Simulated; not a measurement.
# C7H8N2: geometry and frequencies at several levels

Aim: geometry and frequencies at several levels, for C7H8N2, with the cost of each level.

Program: an electronic-structure code. Level of theory: the levels named in each step. These are calculated values, not measurements.

## Step 1: The starting structure

Bond lengths (14 of 17 bonds, heavy atoms first): C1–N2 1.435 Å, N2–C3 1.262 Å, C3–C4 1.459 Å, C4–C5 1.397 Å, C5–C6 1.382 Å, C6–C7 1.388 Å, C7–C8 1.388 Å, C4–N9 1.332 Å, C8–N9 1.318 Å, C1–H10 1.093 Å, C1–H11 1.089 Å, C1–H12 1.094 Å, C3–H13 1.097 Å, C5–H14 1.078 Å. Angles (14 of 26 angles, heavy atoms first): C1–N2–C3 120.1°, N2–C3–C4 121.3°, C3–C4–C5 121.6°, C3–C4–N9 115.9°, C5–C4–N9 122.5°, C4–C5–C6 118.6°, C5–C6–C7 118.8°, C6–C7–C8 118.2°, C7–C8–N9 123.5°, C4–N9–C8 118.4°, N2–C1–H10 111.4°, N2–C1–H11 108.1°, N2–C1–H12 111.4°, N2–C3–H13 124.2°.

As a file:

```xyz
17

C     3.6420   -0.0786   -0.4603
N     2.2643    0.3025   -0.3376
C     1.3854   -0.5701   -0.0937
C    -0.0228   -0.2119    0.0353
C    -0.4579    1.1078   -0.1045
C    -1.8072    1.3768    0.0300
C    -2.6741    0.3268    0.2973
C    -2.1421   -0.9499    0.4166
N    -0.8575   -1.2181    0.2912
H     4.0111   -0.5404    0.4596
H     4.2244    0.8183   -0.6684
H     3.7866   -0.7962   -1.2729
H     1.5975   -1.6387    0.0379
H     0.2690    1.8757   -0.3128
H    -2.1811    2.3859   -0.0711
H    -3.7344    0.4925    0.4099
H    -2.7782   -1.8010    0.6243
```

## Step 2: A rough first relaxation, PBE-D4/def2-SVP

The input, input.yaml:

```yaml
crystal:
  periodic: [false, false, false]
  atoms:
    - { symbol: C, position_ang: [3.64201, -0.07856, -0.46026] }
    - { symbol: "N", position_ang: [2.26433, 0.30248, -0.33759] }
    - { symbol: C, position_ang: [1.38543, -0.57008, -0.09369] }
    - { symbol: C, position_ang: [-0.02277, -0.2119, 0.03526] }
    - { symbol: C, position_ang: [-0.4579, 1.10782, -0.10449] }
    - { symbol: C, position_ang: [-1.80715, 1.37682, 0.03] }
    - { symbol: C, position_ang: [-2.67406, 0.32676, 0.29729] }
    - { symbol: C, position_ang: [-2.14213, -0.94992, 0.41659] }
    - { symbol: "N", position_ang: [-0.85751, -1.21809, 0.29118] }
    - { symbol: H, position_ang: [4.01113, -0.54036, 0.45956] }
    - { symbol: H, position_ang: [4.22436, 0.81832, -0.66844] }
    - { symbol: H, position_ang: [3.78658, -0.79623, -1.27287] }
    - { symbol: H, position_ang: [1.59748, -1.63866, 0.03785] }
    - { symbol: H, position_ang: [0.26898, 1.87569, -0.31282] }
    - { symbol: H, position_ang: [-2.18108, 2.38588, -0.07113] }
    - { symbol: H, position_ang: [-3.73441, 0.49253, 0.40987] }
    - { symbol: H, position_ang: [-2.77816, -1.80103, 0.62427] }
basis:
  gaussian: { orbitals: def2-SVP }
hamiltonian:
  xc: pbe
  dispersion: d4
relax:
  f_tol: 0.03
  max_steps: 200
```

The run is started by

```bash
dft run input.yaml --threads 4 --pin off --max-ram 10240MiB --backend cpu --events-out ev --progress --plain --runs-dir out
```

Output:

```text
Warning: RAYON_NUM_THREADS=4 ignored (pool sized by the plan → 4); use --threads N
The last accepted step is kept in <dir> (removed where the run ends without a failure and the disk answers)
Engine: dft, x86_64-unknown-linux-gnu
Functional definition: PBE
  parameter kappa = 0.804
  parameter beta = 0.06672455060314922
  exchange = pbe_x(kappa = kappa, mu = beta*pi^2/3)
  correlation = pbe_c(beta = beta)
1914 factors; their error is unknown
mean field evaluation 1: about -10334.9674 eV, gradient 7.0e1 eV
mean field evaluation 2: about -10324.3481 eV, gradient 9.6e1 eV
mean field evaluation 4: about -10347.9214 eV, gradient 9.6e0 eV
mean field evaluation 8: about -10348.1285 eV, gradient 1.3e-1 eV
mean field evaluation 16: about -10348.0007 eV, gradient 2.4e-3 eV
mean field -10348.00067552 eV, -380.2820106986 hartree, gradient 3.4e-5 eV, S^2 0.000000; 0 other end points of the search recorded, 0 dependent functions left out
the calculation of the forces begins
reference -10348.00071476 eV, -380.2820121408 hartree; 32, 32 occupied and 134, 134 virtual orbitals, 1914 factors
relax step   1: F+E_penalty+E_count = -10348.45303167 eV  Δ(F+E_penalty+E_count) = +0.000e0 eV  max|allowed force component| = 1.055e0 eV/Å  Δτ_max = 0.0000 Å  (33 SCF iters, accepted)
these checks for a lower state are left out or cut short: starts, cluster_reference, orbital_swaps, neighbouring_geometries, increment
1914 factors; their error is unknown
mean field -10348.13833994 eV, -380.2870697728 hartree, gradient 1.6e-5 eV, S^2 0.000000; 0 other end points of the search recorded, 0 dependent functions left out
the calculation of the forces begins
reference -10348.13837971 eV, -380.2870712344 hartree; 32, 32 occupied and 134, 134 virtual orbitals, 1914 factors
relax step   2: F+E_penalty+E_count = -10348.58645702 eV  Δ(F+E_penalty+E_count) = -1.334e-1 eV  max|allowed force component| = 3.416e-1 eV/Å  Δτ_max = 0.0757 Å  (34 SCF iters, accepted)
these checks for a lower state are left out or cut short: starts, cluster_reference, orbital_swaps, neighbouring_geometries, increment
1914 factors; their error is unknown
mean field evaluation 32: about -10348.1513 eV, gradient 5.0e-1 eV
mean field -10348.15178761 eV, -380.2875639656 hartree, gradient 1.7e-5 eV, S^2 0.000000; 0 other end points of the search recorded, 0 dependent functions left out
the calculation of the forces begins
reference -10348.15182753 eV, -380.2875654326 hartree; 32, 32 occupied and 134, 134 virtual orbitals, 1914 factors
relax step   3: F+E_penalty+E_count = -10348.59863869 eV  Δ(F+E_penalty+E_count) = -1.218e-2 eV  max|allowed force component| = 8.055e-2 eV/Å  Δτ_max = 0.0301 Å  (34 SCF iters, accepted)
these checks for a lower state are left out or cut short: starts, cluster_reference, orbital_swaps, neighbouring_geometries, increment
1914 factors; their error is unknown
mean field -10348.15216315 eV, -380.2875777662 hartree, gradient 1.8e-5 eV, S^2 0.000000; 0 other end points of the search recorded, 0 dependent functions left out
the calculation of the forces begins
reference -10348.15220307 eV, -380.2875792332 hartree; 32, 32 occupied and 134, 134 virtual orbitals, 1914 factors
relax step   4: F+E_penalty+E_count = -10348.59901026 eV  Δ(F+E_penalty+E_count) = -3.716e-4 eV  max|allowed force component| = 2.533e-2 eV/Å  Δτ_max = 0.0070 Å  (35 SCF iters, accepted)
1914 factors; their error is unknown
mean field evaluation 64: about -10348.1522 eV, gradient 2.7e-2 eV
mean field -10348.15216315 eV, -380.2875777662 hartree, gradient 1.8e-5 eV, S^2 0.000000; 1 other end points of the search recorded, 0 dependent functions left out
the calculation of the forces begins
reference -10348.15220307 eV, -380.2875792332 hartree; 32, 32 occupied and 134, 134 virtual orbitals, 1914 factors
Total energy: -10348.59905018 eV, -380.3040005618 hartree
Atom 0 at     3.676188    -0.082049    -0.463940 Å, force     0.025329    -0.023182     0.000769 eV/Å
Atom 1 at     2.294548     0.339398    -0.347509 Å, force    -0.022272     0.022572     0.002738 eV/Å
Atom 2 at     1.404588    -0.547957    -0.099841 Å, force     0.008209    -0.013045    -0.010360 eV/Å
Atom 3 at    -0.028115    -0.204860     0.033956 Å, force    -0.011137     0.015523     0.008221 eV/Å
Atom 4 at    -0.475432     1.127743    -0.105416 Å, force    -0.003936     0.000541    -0.001026 eV/Å
Atom 5 at    -1.840848     1.390478     0.032028 Å, force    -0.001219     0.003593    -0.000889 eV/Å
Atom 6 at    -2.711168     0.321024     0.302843 Å, force     0.003762    -0.003959     0.005951 eV/Å
Atom 7 at    -2.165874    -0.968614     0.424413 Å, force    -0.000357     0.010184    -0.017816 eV/Å
Atom 8 at    -0.859314    -1.236171     0.294583 Å, force     0.008325    -0.015204     0.003221 eV/Å
Atom 9 at     4.044107    -0.563394     0.470832 Å, force    -0.005224     0.003744    -0.005867 eV/Å
Atom 10 at     4.329763     0.787130    -0.676243 Å, force    -0.005035    -0.004706     0.001473 eV/Å
Atom 11 at     3.817095    -0.821376    -1.285132 Å, force    -0.003868     0.005524     0.004851 eV/Å
Atom 12 at     1.618693    -1.638064     0.033454 Å, force    -0.002829     0.009932     0.002771 eV/Å
Atom 13 at     0.266160     1.911891    -0.317356 Å, force    -0.000302    -0.008832     0.001003 eV/Å
Atom 14 at    -2.227407     2.416628    -0.070205 Å, force     0.001059    -0.006599     0.000747 eV/Å
Atom 15 at    -3.793903     0.481069     0.418880 Å, force     0.006660    -0.004282    -0.000562 eV/Å
Atom 16 at    -2.823949    -1.831406     0.635235 Å, force     0.002834     0.008195     0.004775 eV/Å
Dipole moment:    -0.094304     0.130419    -0.007414 e Å
```


Step by step:

```
step  energy from step 1 (eV)  largest force component (eV/Å)
   1                   0.0000                          1.0549
   2                  -0.1334                          0.3416
   3                  -0.1456                          0.0805
   4                  -0.1460                          0.0253
```

Step 1 is the start.

Before: Bond lengths (14 of 17 bonds, heavy atoms first): C1–N2 1.435 Å, N2–C3 1.262 Å, C3–C4 1.459 Å, C4–C5 1.397 Å, C5–C6 1.382 Å, C6–C7 1.388 Å, C7–C8 1.388 Å, C4–N9 1.332 Å, C8–N9 1.318 Å, C1–H10 1.093 Å, C1–H11 1.089 Å, C1–H12 1.094 Å, C3–H13 1.097 Å, C5–H14 1.078 Å. Angles (14 of 26 angles, heavy atoms first): C1–N2–C3 120.1°, N2–C3–C4 121.3°, C3–C4–C5 121.6°, C3–C4–N9 115.9°, C5–C4–N9 122.5°, C4–C5–C6 118.6°, C5–C6–C7 118.8°, C6–C7–C8 118.2°, C7–C8–N9 123.5°, C4–N9–C8 118.4°, N2–C1–H10 111.4°, N2–C1–H11 108.1°, N2–C1–H12 111.4°, N2–C3–H13 124.2°.

After: Bond lengths (14 of 17 bonds, heavy atoms first): C1–N2 1.449 Å, N2–C3 1.281 Å, C3–C4 1.479 Å, C4–C5 1.413 Å, C5–C6 1.397 Å, C6–C7 1.405 Å, C7–C8 1.405 Å, C4–N9 1.350 Å, C8–N9 1.340 Å, C1–H10 1.114 Å, C1–H11 1.108 Å, C1–H12 1.114 Å, C3–H13 1.119 Å, C5–H14 1.100 Å. Angles (14 of 26 angles, heavy atoms first): C1–N2–C3 118.5°, N2–C3–C4 122.0°, C3–C4–C5 121.1°, C3–C4–N9 115.9°, C5–C4–N9 123.0°, C4–C5–C6 118.5°, C5–C6–C7 118.8°, C6–C7–C8 118.3°, C7–C8–N9 123.6°, C4–N9–C8 117.8°, N2–C1–H10 111.9°, N2–C1–H11 110.5°, N2–C1–H12 111.9°, N2–C3–H13 124.4°.

[end of part 1 of 3]

Cost: 4 timed runs behind this (inputs of 17 atoms) took 37 s to 15 min of wall time each, on 4 threads of AMD EPYC (Zen 3). The hosts were shared, and the program was a development build.
